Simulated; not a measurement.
**Sc4Br: one candidate of a structure search**

Aim: relax a trial structure of Sc4Br and see where it ends.

Method: DFT PBE, scalar-relativistic, plane waves, PAW.

## Step 1: The system as given

The structure is hexagonal, space group P6/mmm (No. 191). The conventional cell has a = 5.870 Å, b = 5.870 Å, c = 4.472 Å, α = 90.00°, β = 90.00°, γ = 120.00°. Around Sc (site symmetry mmm) lie 6 Sc at 2.94 Å. Sc (site symmetry 6/mmm) is surrounded by 2 Br at 2.24 Å. Br (site symmetry 6/mmm) has 2 Sc at 2.24 Å as nearest neighbours.

Coordinates:

```cif
data_structure
_symmetry_space_group_name_H-M 'P 1'
_symmetry_Int_Tables_number 1
_cell_length_a 5.8701
_cell_length_b 5.8701
_cell_length_c 4.4721
_cell_angle_alpha 90.000
_cell_angle_beta 90.000
_cell_angle_gamma 120.000
_cell_volume 133.46
loop_
_atom_site_label
_atom_site_type_symbol
_atom_site_fract_x
_atom_site_fract_y
_atom_site_fract_z
_atom_site_occupancy
Sc1 Sc 0.50000 0.00000 0.50000 1
Sc2 Sc 0.00000 0.50000 0.50000 1
Sc3 Sc 0.50000 0.50000 0.50000 1
Sc4 Sc 0.00000 0.00000 0.50000 1
Br1 Br 0.00000 0.00000 0.00000 1
```

A structure generator made this guess: random cell by space group and Wyckoff sites (P6/mmm, No. 191). Its size is a rough estimate.

## Step 2: A first look at the guess

Input file input.yaml:

```yaml
crystal:
  lattice:
    - [5.87010938, 0.0, 0.0]
    - [-2.93505469, 5.08366384, 0.0]
    - [0.0, 0.0, 4.47211458]
  atoms:
    - { symbol: Sc, position: [0.5, 0.0, 0.5] }
    - { symbol: Sc, position: [0.0, 0.5, 0.5] }
    - { symbol: Sc, position: [0.5, 0.5, 0.5] }
    - { symbol: Sc, position: [0.0, 0.0, 0.5] }
    - { symbol: Br, position: [0.0, 0.0, 0.0] }
basis:
  ecutwfc: 420
kpoints:
  mp_grid: { grid: [3, 3, 4] }
hamiltonian:
  xc: pbe
scf:
  occupations: { method: gaussian, width: 0.1 }
  lower_state_search: "off"
output:
  forces: true
  stress: true
  eigenvalues: true
```

Launch:

```
> dft run input.yaml --threads 1 --pin off --max-ram 2048MiB --backend cpu --events-out ev --progress --plain --runs-dir out
```

The program printed, cut to the lines that bear on the results:

```text
[...]
SCF converged after 8 iterations
Free energy (F): -11322.341819 eV
[...]
E sigma→0 (E₀):  -11322.327628 eV
Entropy (-TS):   -0.028382 eV (-5.676 meV/atom)
Fermi energy:    8.270737 eV
[...]
--- Forces (eV/Å), atoms counted from 1 ---
  atom   1  Sc    -0.00000000     0.00000000     0.00000000
  atom   2  Sc     0.00000000     0.00000000     0.00000000
  atom   3  Sc    -0.00000000    -0.00000000     0.00000000
  atom   4  Sc     0.00000000     0.00000000     0.00000000
  atom   5  Br     0.00000000     0.00000000     0.00000000
[...]
--- Stress (GPa, compression-positive) ---
        9.127386       0.000000       0.000000
        0.000000       9.127386       0.000000
        0.000000       0.000000      19.428087
  P = ⅓ Tr σ = 12.5610 GPa (125.610 kbar)
--- Band table (eV; the first three rows and the last of 9) ---
[...]
```

Run time: 1.7 s. Hardware: 1 thread of AMD EPYC 9B45 (Zen 5), shared host; peak memory 0.42 GiB.

From the probe: pressure 12.6 GPa, largest force 0.00 eV/Å, gap on this mesh none (metal). A cheap, loose relaxation comes first.

## Step 3: A loose first relaxation

input.yaml, as its differences from that of step 2:

```diff
@@ -24 +24,6 @@
   eigenvalues: true
+relax:
+  adjacent_minimum: "off"
+  f_tol: 0.04
+  max_steps: 70
+  cell: { stress_tol: 0.4 }
```

Launch:

```
> dft run input.yaml --threads 1 --pin off --max-ram 2048MiB --backend cpu --events-out ev --progress --plain --runs-dir out
```

The program printed:

```text
Warning: RAYON_NUM_THREADS=1 ignored (pool sized by the plan → 1); use --threads N
Engine: dft, x86_64-unknown-linux-gnu
Pseudopotentials: kind: paw
Pseudopotential: Sc, paw, valence charge 11, recommended cutoff 420 eV (normal), Sc.paw
Pseudopotential: Br, paw, valence charge 7, recommended cutoff 420 eV (normal), Br.paw
Functional definition: PBE
  parameter kappa = 0.804
  parameter beta = 0.06672455060314922
  exchange = pbe_x(kappa = kappa, mu = beta*pi^2/3)
  correlation = pbe_c(beta = beta)
Crystal: 5 atoms, lattice volume = 133.455 Å³
Basis set: ecut = 420 eV, 2583 PW (Γ), exchange–correlation on 80×80×60 points (8 copies of the dense FFT grid, shifted against one another)
Bands: 31, of which v1, the nominal top of the filled ones, is band 26 counted from 1 (25 counted from 0)
Symmetry: 24 space group operations
Space group: P6/mmm (ITA 191), of the structure as read, at distance tolerance 5.1e-5 Å
k-points: 9 of 36
Non-local potential: Sc, projectors of the file, l = 0: 3, l = 1: 2, l = 2: 3, l = 3: 1
Non-local potential: Br, projectors of the file, l = 0: 2, l = 1: 2, l = 2: 2
PAW form: soft (Blöchl's): semilocal exchange-correlation on the pseudo side does not see the compensation charge
PAW one-centre angular grid: Sc, 590 points (default); XC on 64 Gauss nodes
PAW one-centre angular grid: Br, 110 points (default); XC on 64 Gauss nodes
Initial density: superposition of atomic densities (neutral atoms: chi_scale 0, normalization atom), corrected by the library's trained network
Initial wavefunctions: pseudopotential atomic-orbital guess
Functional: x = pbe(κ = 0.804, μ = 0.2195149727645171), c = pbe(β = 0.06672455060314922)
SCF iter   1: F=—  HF=-11322.366265 eV  |F-HF|=—  |Δ(HF+E_count)|=         —  Δρ=6.77e-3  dr2=1.20e-1  ethr=1.77e-3  ⟨swp⟩=7.1  Hψ=1175  notcnv=0
preconditioner: auto → Kerker (q_TF=auto, 2.324 Å⁻¹)  [metal: Δε(μ)=0.081 eV  Ē_g=3.501 eV  σ=0.100 eV  W_gap=0.41  n_scr=26 (ndim 8)  ℏωp=13.3 eV  f_vac=0.000  D(μ)=6.32/eV (n_scr^D=58)]
SCF iter   2: F=—  HF=-11322.350052 eV  |F-HF|=—  |Δ(HF+E_count)|=   1.62e-2  Δρ=3.97e-3  dr2=3.30e-2  ethr=2.36e-4  ⟨swp⟩=2.0  Hψ=410  notcnv=0  defer=1
SCF iter   3: F=—  HF=-11322.344466 eV  |F-HF|=—  |Δ(HF+E_count)|=   5.59e-3  Δρ=2.35e-3  dr2=2.05e-2  ethr=6.46e-5  ⟨swp⟩=2.1  Hψ=369  notcnv=0  defer=1
SCF iter   4: F=—  HF=-11322.341891 eV  |F-HF|=—  |Δ(HF+E_count)|=   2.57e-3  Δρ=6.34e-4  dr2=7.78e-4  ethr=4.02e-5  ⟨swp⟩=2.0  Hψ=307  notcnv=0  defer=1
SCF iter   5: F=—  HF=-11322.341734 eV  |F-HF|=—  |Δ(HF+E_count)|=   1.57e-4  Δρ=1.64e-4  dr2=6.35e-5  ethr=1.53e-6  ⟨swp⟩=2.1  Hψ=378  notcnv=0  defer=1
SCF iter   6: F=—  HF=-11322.341816 eV  |F-HF|=—  |Δ(HF+E_count)|=   8.20e-5  Δρ=5.70e-5  dr2=5.89e-6  ethr=1.25e-7  ⟨swp⟩=2.0  Hψ=353  notcnv=0  defer=2
SCF iter   7: F=—  HF=-11322.341818 eV  |F-HF|=—  |Δ(HF+E_count)|=   2.04e-6  Δρ=1.92e-5  dr2=5.77e-7  ethr=1.16e-8  ⟨swp⟩=2.2  Hψ=380  notcnv=0  defer=2
SCF iter   8: F=-11322.341819 eV  HF=-11322.341819 eV  |F-HF|=6.54e-9  |Δ(HF+E_count)|=   3.28e-7  Δρ=4.94e-6  dr2=3.59e-8  ethr=1.96e-10  ⟨swp⟩=9.4  Hψ=1243  notcnv=0
SCF 1 converged in 8 iterations: F = -11322.341819 eV  dr2 = 3.59e-8
relax step   1: F+E_penalty+E_count = -11322.34181851 eV  Δ(F+E_penalty+E_count) = +0.000e0 eV  max|allowed force component| = 5.911e-29 eV/Å  Δτ_max = 0.0000 Å  P = +12.561 GPa  Ω = 133.455 Å³  (8 SCF iters, dr2 threshold 1.00e-7 eV, accepted)
Crystal: 5 atoms, lattice volume = 149.244 Å³
Basis set: ecut = 420 eV, 2889 PW (Γ), exchange–correlation on 80×80×60 points (8 copies of the dense FFT grid, shifted against one another)
Initial density: handed on by an earlier stage of this run
Initial wavefunctions: those handed on with the density
iter 1 solved again at ethr=1.17e-3 eV; its pass at ethr=3.10e-3 eV (dr2=5.99e-1 eV) is discarded
SCF iter   1: F=—  HF=-11323.427010 eV  |F-HF|=—  |Δ(HF+E_count)|=         —  Δρ=1.15e-2  dr2=6.04e-1  ethr=1.17e-3  ⟨swp⟩=1.0  Hψ=1371  notcnv=0
preconditioner: auto → Kerker (q_TF=auto, 2.281 Å⁻¹)  [metal: Δε(μ)=0.087 eV  Ē_g=3.388 eV  σ=0.100 eV  W_gap=0.40  n_scr=26 (ndim 8)  ℏωp=12.5 eV  f_vac=0.000  D(μ)=7.40/eV (n_scr^D=70)]
SCF iter   2: F=—  HF=-11323.320731 eV  |F-HF|=—  |Δ(HF+E_count)|=   1.06e-1  Δρ=5.34e-3  dr2=1.60e-1  ethr=1.17e-3  ⟨swp⟩=2.1  Hψ=394  notcnv=0
SCF iter   3: F=—  HF=-11323.287433 eV  |F-HF|=—  |Δ(HF+E_count)|=   3.33e-2  Δρ=3.36e-3  dr2=4.90e-2  ethr=3.14e-4  ⟨swp⟩=2.0  Hψ=416  notcnv=0  defer=1
SCF iter   4: F=—  HF=-11323.277457 eV  |F-HF|=—  |Δ(HF+E_count)|=   9.98e-3  Δρ=1.36e-3  dr2=5.64e-3  ethr=9.61e-5  ⟨swp⟩=2.0  Hψ=352  notcnv=0  defer=1
SCF iter   5: F=—  HF=-11323.276802 eV  |F-HF|=—  |Δ(HF+E_count)|=   6.56e-4  Δρ=4.08e-4  dr2=3.79e-4  ethr=1.11e-5  ⟨swp⟩=2.3  Hψ=373  notcnv=0  defer=1
SCF iter   6: F=—  HF=-11323.277529 eV  |F-HF|=—  |Δ(HF+E_count)|=   7.28e-4  Δρ=1.10e-4  dr2=1.96e-5  ethr=7.43e-7  ⟨swp⟩=2.0  Hψ=354  notcnv=0  defer=2
SCF iter   7: F=—  HF=-11323.277554 eV  |F-HF|=—  |Δ(HF+E_count)|=   2.44e-5  Δρ=2.39e-5  dr2=1.05e-6  ethr=3.85e-8  ⟨swp⟩=2.0  Hψ=374  notcnv=0  defer=2
SCF iter   8: F=-11323.277555 eV  HF=-11323.277555 eV  |F-HF|=2.13e-8  |Δ(HF+E_count)|=   1.07e-6  Δρ=6.30e-6  dr2=1.32e-7  ethr=9.80e-10  ⟨swp⟩=8.1  Hψ=1242  notcnv=0
SCF 2 converged in 8 iterations: F = -11323.277555 eV  dr2 = 1.32e-7
relax step   2: F+E_penalty+E_count = -11323.27755485 eV  Δ(F+E_penalty+E_count) = -9.357e-1 eV  max|allowed force component| = 9.698e-29 eV/Å  Δτ_max = 0.0000 Å  P = +5.791 GPa  Ω = 149.244 Å³  energy of the carried Pulay correction = -2.313e-3 eV  (8 SCF iters, dr2 threshold 5.00e-7 eV, accepted)
Crystal: 5 atoms, lattice volume = 166.362 Å³
Basis set: ecut = 420 eV, 3269 PW (Γ), exchange–correlation on 80×80×60 points (8 copies of the dense FFT grid, shifted against one another)
iter 1 solved again at ethr=1.08e-3 eV; its pass at ethr=3.10e-3 eV (dr2=5.50e-1 eV) is discarded
SCF iter   1: F=—  HF=-11323.792169 eV  |F-HF|=—  |Δ(HF+E_count)|=         —  Δρ=1.00e-2  dr2=5.52e-1  ethr=1.08e-3  ⟨swp⟩=1.0  Hψ=1375  notcnv=0
preconditioner: auto → Kerker (q_TF=auto, 2.240 Å⁻¹)  [metal: Δε(μ)=0.016 eV  Ē_g=3.243 eV  σ=0.100 eV  W_gap=0.09  n_scr=26 (ndim 8)  ℏωp=11.9 eV  f_vac=0.005  D(μ)=8.74/eV (n_scr^D=82)]
SCF iter   2: F=—  HF=-11323.706696 eV  |F-HF|=—  |Δ(HF+E_count)|=   8.55e-2  Δρ=5.31e-3  dr2=1.97e-1  ethr=1.08e-3  ⟨swp⟩=2.0  Hψ=320  notcnv=0
SCF iter   3: F=—  HF=-11323.657528 eV  |F-HF|=—  |Δ(HF+E_count)|=   4.92e-2  Δρ=1.50e-3  dr2=1.22e-2  ethr=3.87e-4  ⟨swp⟩=2.0  Hψ=439  notcnv=0
SCF iter   4: F=—  HF=-11323.655469 eV  |F-HF|=—  |Δ(HF+E_count)|=   2.06e-3  Δρ=5.49e-4  dr2=1.06e-3  ethr=2.39e-5  ⟨swp⟩=2.0  Hψ=348  notcnv=0
SCF iter   5: F=—  HF=-11323.655747 eV  |F-HF|=—  |Δ(HF+E_count)|=   2.78e-4  Δρ=1.60e-4  dr2=5.68e-5  ethr=2.08e-6  ⟨swp⟩=2.0  Hψ=360  notcnv=0
SCF iter   6: F=—  HF=-11323.656555 eV  |F-HF|=—  |Δ(HF+E_count)|=   8.07e-4  Δρ=4.99e-5  dr2=5.72e-6  ethr=1.11e-7  ⟨swp⟩=2.0  Hψ=402  notcnv=0
SCF iter   7: F=—  HF=-11323.656559 eV  |F-HF|=—  |Δ(HF+E_count)|=   3.93e-6  Δρ=1.72e-5  dr2=1.01e-6  ethr=1.12e-8  ⟨swp⟩=2.0  Hψ=355  notcnv=0
SCF iter   8: F=-11323.656559 eV  HF=-11323.656559 eV  |F-HF|=1.10e-9  |Δ(HF+E_count)|=   2.09e-7  Δρ=4.91e-6  dr2=9.76e-8  ethr=9.80e-10  ⟨swp⟩=7.0  Hψ=1144  notcnv=0
SCF 3 converged in 8 iterations: F = -11323.656559 eV  dr2 = 9.76e-8
relax step   3: F+E_penalty+E_count = -11323.65655878 eV  Δ(F+E_penalty+E_count) = -3.790e-1 eV  max|allowed force component| = 8.934e-30 eV/Å  Δτ_max = 0.0000 Å  P = +1.478 GPa  Ω = 166.362 Å³  energy of the carried Pulay correction = -4.379e-3 eV  (8 SCF iters, dr2 threshold 5.00e-7 eV, accepted)
Crystal: 5 atoms, lattice volume = 174.380 Å³
Basis set: ecut = 420 eV, 3401 PW (Γ), exchange–correlation on 80×80×60 points (8 copies of the dense FFT grid, shifted against one another)
iter 1 solved again at ethr=1.42e-4 eV; its pass at ethr=3.10e-3 eV (dr2=7.22e-2 eV) is discarded
SCF iter   1: F=—  HF=-11323.724429 eV  |F-HF|=—  |Δ(HF+E_count)|=         —  Δρ=3.96e-3  dr2=7.50e-2  ethr=1.42e-4  ⟨swp⟩=2.0  Hψ=1449  notcnv=0
preconditioner: auto → LDOS  [metal: Δε(μ)=0.015 eV  Ē_g=3.074 eV  σ=0.100 eV  W_gap=0.09  n_scr=26 (ndim 8)  ℏωp=11.6 eV  f_vac=0.013  D(μ)=10.35/eV (n_scr^D=94)  β→1.0]
SCF iter   2: F=—  HF=-11323.704199 eV  |F-HF|=—  |Δ(HF+E_count)|=   2.02e-2  Δρ=1.81e-3  dr2=5.92e-3  ethr=1.42e-4  ⟨swp⟩=2.0  Hψ=367  notcnv=0
SCF iter   3: F=—  HF=-11323.705705 eV  |F-HF|=—  |Δ(HF+E_count)|=   1.51e-3  Δρ=7.30e-4  dr2=2.38e-3  ethr=1.16e-5  ⟨swp⟩=2.0  Hψ=421  notcnv=0
SCF iter   4: F=—  HF=-11323.705468 eV  |F-HF|=—  |Δ(HF+E_count)|=   2.38e-4  Δρ=2.08e-4  dr2=9.02e-5  ethr=4.67e-6  ⟨swp⟩=2.0  Hψ=364  notcnv=0
SCF iter   5: F=—  HF=-11323.706169 eV  |F-HF|=—  |Δ(HF+E_count)|=   7.02e-4  Δρ=4.61e-5  dr2=2.96e-6  ethr=1.77e-7  ⟨swp⟩=2.0  Hψ=408  notcnv=0
SCF iter   6: F=-11323.706172 eV  HF=-11323.706172 eV  |F-HF|=8.46e-8  |Δ(HF+E_count)|=   3.03e-6  Δρ=1.23e-5  dr2=3.60e-7  ethr=9.80e-10  ⟨swp⟩=7.7  Hψ=1336  notcnv=0
SCF 4 converged in 6 iterations: F = -11323.706172 eV  dr2 = 3.60e-7
relax step   4: F+E_penalty+E_count = -11323.70617208 eV  Δ(F+E_penalty+E_count) = -4.961e-2 eV  max|allowed force component| = 1.346e-29 eV/Å  Δτ_max = 0.0000 Å  P = +0.034 GPa  Ω = 174.380 Å³  energy of the carried Pulay correction = -5.327e-3 eV  (6 SCF iters, dr2 threshold 5.00e-7 eV, accepted)
Basis set: ecut = 420 eV, 3401 PW (Γ), exchange–correlation on 90×90×72 points (8 copies of the dense FFT grid, shifted against one another)
Initial wavefunctions: pseudopotential atomic-orbital guess (no wavefunctions were taken with the density)
iter 1 solved again at ethr=4.16e-6 eV; its pass at ethr=3.10e-3 eV (dr2=2.12e-3 eV) is discarded
SCF iter   1: F=—  HF=-11323.712143 eV  |F-HF|=—  |Δ(HF+E_count)|=         —  Δρ=2.03e-4  dr2=8.14e-6  ethr=4.16e-6  ⟨swp⟩=3.9  Hψ=1784  notcnv=1
eigensolver tolerance schedule: the retry pair's looser diagonalisation over-reported the residual by 259.88 of it (diagonalisation noise at 0.54 of the residual, at the tolerance the schedule requests for it); recorded, not acted on — ethr = c·dr2/N_el stays at c = 1.0e-1
preconditioner: auto → Kerker (q_TF=auto, 2.223 Å⁻¹)  [metal: Δε(μ)=0.025 eV  Ē_g=3.007 eV  σ=0.100 eV  W_gap=0.14  n_scr=26 (ndim 8)  ℏωp=11.6 eV  f_vac=0.007  D(μ)=10.62/eV (n_scr^D=118)]
SCF iter   2: F=—  HF=-11323.712063 eV  |F-HF|=—  |Δ(HF+E_count)|=   7.92e-5  Δρ=1.09e-4  dr2=2.31e-6  ethr=1.60e-8  ⟨swp⟩=2.7  Hψ=562  notcnv=0
SCF iter   3: F=—  HF=-11323.712042 eV  |F-HF|=—  |Δ(HF+E_count)|=   2.10e-5  Δρ=4.88e-6  dr2=3.56e-8  ethr=4.54e-9  ⟨swp⟩=2.8  Hψ=538  notcnv=0
SCF iter   4: F=—  HF=-11323.712042 eV  |F-HF|=—  |Δ(HF+E_count)|=   1.89e-9  Δρ=1.95e-6  dr2=1.13e-8  ethr=6.98e-11  ⟨swp⟩=2.3  Hψ=367  notcnv=0
iter 5 did not close the SCF: its close was put off for the readings that it lacked (scf_convergence_deferred on its scf_iter line)
SCF iter   5: F=-11323.712042 eV  HF=-11323.712042 eV  |F-HF|=7.46e-11  |Δ(HF+E_count)|=   2.26e-9  Δρ=7.93e-7  dr2=1.59e-9  ethr=2.22e-11  ⟨swp⟩=2.0  Hψ=349  notcnv=0
SCF iter   6: F=-11323.712042 eV  HF=-11323.712042 eV  |F-HF|=1.09e-11  |Δ(HF+E_count)|=  2.11e-10  Δρ=3.29e-7  dr2=2.95e-10  ethr=3.12e-12  ⟨swp⟩=9.1  Hψ=1090  notcnv=0
SCF 5 converged in 6 iterations: F = -11323.712042 eV  dr2 = 2.95e-10
relax step   5: F+E_penalty+E_count = -11323.71204234 eV  Δ(F+E_penalty+E_count) = -5.870e-3 eV  max|allowed force component| = 2.009e-29 eV/Å  Δτ_max = 0.0000 Å  P = +0.085 GPa  Ω = 174.380 Å³  stress off target by 1.57e-1 GPa  SCF on the basis re-selected at this cell (its energy is not comparable with the rows above)  (6 SCF iters)
basis re-selected at this cell: Δ(F+E_penalty+E_count) = -5.870e-3 eV, ΔP = +0.051 GPa vs the last step (what re-selecting the basis moved, of the pressure what is left beyond the Pulay correction that the steps carried, after the strain that the cell walked since its last selection, with what the two solves' SCF thresholds leave and, on support functions, any second-order correction that the steps lacked; it is no measure of the basis error at this ecutwfc). The dense FFT grid was sized anew with the basis: this SCF ran on 45×45×36 points, the steps before it on 40×40×30, so part of this shift can come from that change (see relax.cell in the input reference). This SCF's stress stands 1.57e-1 GPa from its target on what of the cell is left free (relax.cell.stress_tol is 4.00e-1 GPa) and its largest allowed force component is 2.01e-29 eV/Å (relax.f_tol is 4.00e-2 eV/Å): within both
SCF converged after 6 iterations
Free energy (F): -11323.712042 eV
Harris-Foulkes:  -11323.712042 eV  (|F-HF|=1.09e-11)
Internal energy: -11323.658972 eV  (E = F + TS)
E sigma→0 (E₀):  -11323.685507 eV
Entropy (-TS):   -0.053070 eV (-10.614 meV/atom)
Fermi energy:    5.771246 eV
--- Per-component energies (eV) ---
  E_band       = -870.939488
  E_kinetic    = 1173.106526
  E_local      = -4914.091056  (includes V_loc(G=0)·N_el)
  E_nonlocal   = 409.324040
  E_hartree    = 1776.719584
  E_xc         = -676.930683
  E_vxc        = -613.736210  (∫ρ·V_xc dr)
  E_paw        = -6070.645488  (= ΣΔE_a)
  E_vpaw       = -478.981670  (= ΣTr[D̂ρ^β])
  E_aug_tail   = 0.000041  (compensation charges beyond the density's cutoff)
  E_ewald      = -3021.141937
  E_smearing   = -0.053070  (= −TS)
  E_closure    = 0.000000  (closes the sum)
  Σ components = -11323.712042   (vs F -11323.712042, Δ=0.00e0)
--- Forces (eV/Å), atoms counted from 1 ---
  atom   1  Sc     0.00000000     0.00000000     0.00000000
  atom   2  Sc     0.00000000     0.00000000     0.00000000
  atom   3  Sc     0.00000000     0.00000000     0.00000000
  atom   4  Sc     0.00000000     0.00000000     0.00000000
  atom   5  Br     0.00000000     0.00000000     0.00000000
  max |Σ_I F_I| component: 2.58e-29 eV/Å
--- Stress (GPa, compression-positive) ---
        0.157361       0.000000       0.000000
        0.000000       0.157361       0.000000
        0.000000       0.000000      -0.059694
  P = ⅓ Tr σ = 0.0850 GPa (0.850 kbar)
--- Band table (eV; the first three rows and the last of 9) ---
  k-point 0: bands = ["-44.3959", "-44.3509", "-44.3509", "-43.8776", "-23.1778", "-23.1326", "-23.1326", "-23.1041", "-23.1041", "-23.0953", "-22.8797", "-22.7413", "-22.7413", "-22.6554", "-22.4821", "-22.4821", "-11.0480", "0.6862", "1.1141", "1.1141", "1.8358", "4.3552", "4.3552", "4.4881", "5.3878", "5.3878", "5.5951", "5.6747", "6.6487", "6.8849", "6.8849"]
  k-point 1: bands = ["-44.3958", "-44.3509", "-44.3509", "-43.8776", "-23.1784", "-23.1330", "-23.1330", "-23.1040", "-23.1040", "-23.0953", "-22.8797", "-22.7413", "-22.7413", "-22.6658", "-22.4819", "-22.4819", "-10.9247", "-0.1282", "0.9993", "0.9993", "2.1929", "4.4205", "4.4205", "4.5550", "5.4363", "5.4949", "5.7802", "5.7802", "7.0052", "7.0410", "7.0410"]
  k-point 2: bands = ["-44.3958", "-44.3509", "-44.3509", "-43.8775", "-23.1791", "-23.1334", "-23.1334", "-23.1039", "-23.1039", "-23.0952", "-22.8797", "-22.7412", "-22.7412", "-22.6761", "-22.4817", "-22.4817", "-10.7957", "-0.7507", "0.8944", "0.8944", "2.5075", "4.4856", "4.4856", "4.6048", "5.2697", "5.2727", "6.3559", "6.3559", "6.8699", "6.8699", "6.9301"]
  k-point 8: bands = ["-44.3728", "-44.3728", "-44.3513", "-43.8786", "-23.1556", "-23.1556", "-23.1339", "-23.0222", "-22.9989", "-22.9989", "-22.9048", "-22.9048", "-22.7687", "-22.6773", "-22.5223", "-22.5223", "-10.7949", "-0.6586", "0.8567", "0.8567", "3.9055", "3.9055", "4.4496", "5.6506", "5.6506", "5.8036", "5.8036", "5.9101", "5.9626", "6.0170", "6.0170"]
--- Relaxed structure (4 steps of the walk, 4 accepted, 1 SCFs on fresh bases) ---
  F+E_penalty+E_count = -11323.71204234 eV   max|allowed force component| = 2.009e-29 eV/Å   (the final SCF, on the basis selected at the relaxed cell)
  cell:  # Å, volume = 174.3803 Å³
    - [6.312958598096096, 0.0, 0.0]
    - [-3.156479299048048, 5.467182518990615, 0.0]
    - [0.0, 0.0, 5.052435689561069]
  atoms:
    - { symbol: Sc, position: [0.5, 5.793199480186224e-35, 0.49999999999999994] }
    - { symbol: Sc, position: [-2.7755575615628914e-17, 0.49999999999999994, 0.49999999999999994] }
    - { symbol: Sc, position: [0.5, 0.49999999999999994, 0.49999999999999994] }
    - { symbol: Sc, position: [3.5659559617239474e-35, 3.030774659933937e-35, 0.49999999999999994] }
    - { symbol: Br, position: [-4.664448452524665e-35, 5.161788092699987e-35, 0.0] }
```

It took 4.6 s on 1 thread of AMD EPYC 9B45 (Zen 5), shared host; peak memory 0.48 GiB.

Relaxation path:

| step | E - E(step 1) (eV/cell) | largest force component (eV/Å) | pressure (GPa) | volume (Å³) |
| --- | --- | --- | --- | --- |
| 1 | 0.0000 | 0.0000 | 12.56 | 133.46 |
| 2 | -0.9357 | 0.0000 | 5.79 | 149.24 |
| 3 | -1.3147 | 0.0000 | 1.48 | 166.36 |
| 4 | -1.3644 | 0.0000 | 0.03 | 174.38 |
| 5 | -1.3702 | 0.0000 | 0.09 | 174.38 |

Step 1 is the start. Step 5 repeats the geometry before it on a plane-wave basis chosen anew for that cell, so its energy need not be comparable with the rows above.

|  | before | after | change |
| --- | --- | --- | --- |
| a (Å) | 5.870 | 6.313 | +7.5 % |
| b (Å) | 5.870 | 6.313 | +7.5 % |
| c (Å) | 4.472 | 5.052 | +13.0 % |
| volume (Å³/atom) | 26.69 | 34.88 | +30.7 % |
| shortest distance (Å) | 2.236 | 2.526 | +13.0 % |
| space group (0.01 Å) | P6/mmm | P6/mmm | same |

Forces and stress were held to the start's 24 operations: a distortion of lower symmetry was not tested.

(Continued in part 2 of 2.)
